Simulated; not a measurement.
**Zr3O: a trial structure relaxed**

Where does Zr3O go from the start given, TiAl3 (D0_22) type (I4/mmm, No. 139)?

Method: DFT PBE, scalar-relativistic, plane waves, PAW.

1 further run of the same task is left out (it didn't finish).

### Step 1. Starting point

The structure is tetragonal, space group I4/mmm (No. 139). The conventional cell has a = 4.012 Å, b = 4.012 Å, c = 8.962 Å, α = 90.00°, β = 90.00°, γ = 90.00°. Zr (site symmetry 4/mmm) has 4 O at 2.84 Å and 8 Zr at 3.01 Å as nearest neighbours. Zr (site symmetry -4m2) is surrounded by 8 Zr at 2.84 to 3.01 Å and 4 O at 3.01 Å. O (site symmetry 4/mmm) is surrounded by 12 Zr at 2.84 to 3.01 Å.

Coordinates:

```
Zr O
1.0
    -2.00614    2.00614    4.48124
     2.00614   -2.00614    4.48124
     2.00614    2.00614   -4.48124
Zr O
3 1
Direct
  0.50000 0.50000 0.00000
  0.25000 0.75000 0.50000
  0.75000 0.25000 0.50000
  0.00000 0.00000 0.00000
```

(A quick probe on a coarse mesh, which set the mesh and smearing, is not shown.)

### Step 3. Coarse relaxation

input.yaml reads:

```yaml
crystal:
  lattice:
    - [-2.0061351832, 2.0061351832, 4.4812370326]
    - [2.0061351832, -2.0061351832, 4.4812370326]
    - [2.0061351832, 2.0061351832, -4.4812370326]
  atoms:
    - { symbol: Zr, position: [0.5, 0.5, 0.0] }
    - { symbol: Zr, position: [0.25, 0.75, 0.5] }
    - { symbol: Zr, position: [0.75, 0.25, 0.5] }
    - { symbol: O, position: [0.0, 0.0, 0.0] }
basis:
  ecutwfc: 420
kpoints:
  mp_grid: { grid: [6, 6, 6] }
hamiltonian:
  xc: pbe
scf:
  occupations: { method: gaussian, width: 0.1 }
  lower_state_search: "off"
output:
  forces: true
  stress: true
  eigenvalues: true
relax:
  adjacent_minimum: "off"
  f_tol: 0.04
  max_steps: 70
  cell: { stress_tol: 0.4 }
```

Started as:

```
$ dft run input.yaml --threads 1 --pin off --max-ram 2560MiB --backend cpu --events-out ev --progress --plain --runs-dir out
```

The session goes on with these runs: full relaxation.

What does the calculation give?

As calculated:

Formation energies count from the elements, computed with the same settings in runs not shown here.

```
                          quantity                                                                       value
               cell (conventional)  a = 3.770 Å, b = 3.770 Å, c = 10.581 Å, α = 90.00°, β = 90.00°, γ = 90.00°
                       space group                                                            I4/mmm (No. 139)
                            volume                                                               18.80 Å³/atom
                   gap on the mesh                                                                none (metal)
formation energy from the elements                                                              +0.077 eV/atom
```

The space group stayed I4/mmm, and from the first guess the volume went from 18.04 to 18.80 Å³/atom. The formation energy of +0.08 eV/atom is positive, so the elements lie lower than this structure; another structure of the compound can lie lower.

Cost: 4 timed runs behind this (inputs of 4 atoms; 1 unconverged or failed) lasted 2.8 s to 3.6 min of wall time each, on one thread of Arm Neoverse V2. For example: PBE single point, 2.8 s; PBE cell relaxation (2 runs), 46 s to 2.7 min each. This isn't a like-for-like benchmark. The hosts were shared, so the times are rough. The program was a development build.
